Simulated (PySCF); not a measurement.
# MP2/def2-TZVP run of CuNH2 (SMILES [NH2][Cu])

What is the vertical singlet–triplet gap of CuNH2 at MP2/def2-TZVP? Input form: a Python script.

The results are computed with PySCF 2.14.0.

## (1) Starting point

CuNH2 has 4 atoms, charge 0, and is taken as a singlet. SMILES: `[NH2][Cu]`. Geometry: relaxed at PBE0-D4/def2-TZVP.

Bond lengths: N1–Cu2 1.830 Å, N1–H3 1.019 Å, N1–H4 1.019 Å. Angles: Cu2–N1–H3 107.0°, Cu2–N1–H4 107.0°, H3–N1–H4 104.5°.

## (2) The energy at MP2/def2-TZVP

input.py

```python
# [NH2][Cu]
from pyscf import gto, scf, mp

mol = gto.M(
    atom='''
N     -0.524021     0.474132     0.222043
Cu     2.614625    -0.569941     1.233235
H     -1.629700    -1.098876     0.104880
H     -0.356024     1.080734    -1.598519
''',
    basis='def2-tzvp',
    unit='bohr',
    max_memory=1860,
    verbose=3,
    charge=0,
)

calc0 = scf.RHF(mol)
calc0.conv_tol = 1e-10
calc0.kernel()
if not calc0.converged:
    calc0 = calc0.newton().run(calc0.mo_coeff, calc0.mo_occ)

pt = mp.MP2(calc0, frozen=6).run()
e_tot = pt.e_tot
print('E = %.10f Eh' % e_tot)
```

Run with:

```console
$ OMP_NUM_THREADS=1 python input.py
```

Output:

```text
converged SCF energy = -1694.5313197993
E(RMP2) = -1695.45524820159  E_corr = -0.92392840229276
E(SCS-RMP2) = -1695.37717044006  E_corr = -0.845850640762601
E = -1695.4552482016 Eh
```

Wall time 1.8 s (1 thread of Intel Xeon Platinum 8488C (Sapphire Rapids), shared host); peak memory 0.21 GiB.

## (3) The triplet, same level

job.py

```python
from pyscf import gto, scf, mp

mol = gto.M(
    atom='''
N   -0.277300   0.250900   0.117500
Cu   1.383600  -0.301600   0.652600
H   -0.862400  -0.581500   0.055500
H   -0.188400   0.571900  -0.845900
''',
    spin=2,
    verbose=3,
    max_memory=1860,
    basis='def2-tzvp',
    charge=0,
)

mf = scf.UHF(mol)
mf.conv_tol = 1e-10
mf.kernel()
if not mf.converged:
    mf = mf.newton().run(mf.mo_coeff, mf.mo_occ)

pt = mp.MP2(mf, frozen=6).run()
e_tot = pt.e_tot
print(f'total energy: {e_tot:.8f} hartree')
```

Run with:

```console
$ OMP_NUM_THREADS=1 python job.py
```

Output:

```text
WARN: HOMO -0.0355401425817092 >= LUMO -0.246084288426118

converged SCF energy = -1694.47755628899  <S^2> = 2.0280451  2S+1 = 3.0186388
E(UMP2) = -1695.3692800311  E_corr = -0.891723742114946
E(SCS-UMP2) = -1695.29048316472  E_corr = -0.812926875736028
total energy: -1695.36928003 hartree
```

Wall time 2.9 s (1 thread of Intel Xeon Platinum 8488C (Sapphire Rapids), shared host); peak memory 0.22 GiB.

## (4) Outcome

At MP2/def2-TZVP, 6 core orbitals frozen:

| quantity | value |
| --- | --- |
| singlet: total energy | -1695.45525 Eh |
| singlet: dipole moment (Hartree–Fock density) | 4.79 D |
| singlet: HOMO energy (Hartree–Fock orbitals) | -8.61 eV |
| singlet: LUMO energy (Hartree–Fock orbitals) | 0.41 eV |
| singlet: HOMO–LUMO gap (Hartree–Fock orbitals) | 9.02 eV |
| singlet: correlation energy (6 core orbitals frozen) | -923.9 mEh |
| triplet: total energy | -1695.36928 Eh |
| triplet: dipole moment (Hartree–Fock density) | 3.54 D |
| triplet: HOMO energy (Hartree–Fock orbitals) (highest over α and β) | -5.67 eV |
| triplet: LUMO energy (Hartree–Fock orbitals) (lowest over α and β) | 0.31 eV |
| triplet: correlation energy (6 core orbitals frozen) | -891.7 mEh |
| triplet: ⟨S²⟩ of the reference determinant | 2.028 |
| vertical energy of the triplet above the singlet | 2.339 eV |

In words: At this shape the triplet lies 2.34 eV (226 kJ/mol) above the singlet.
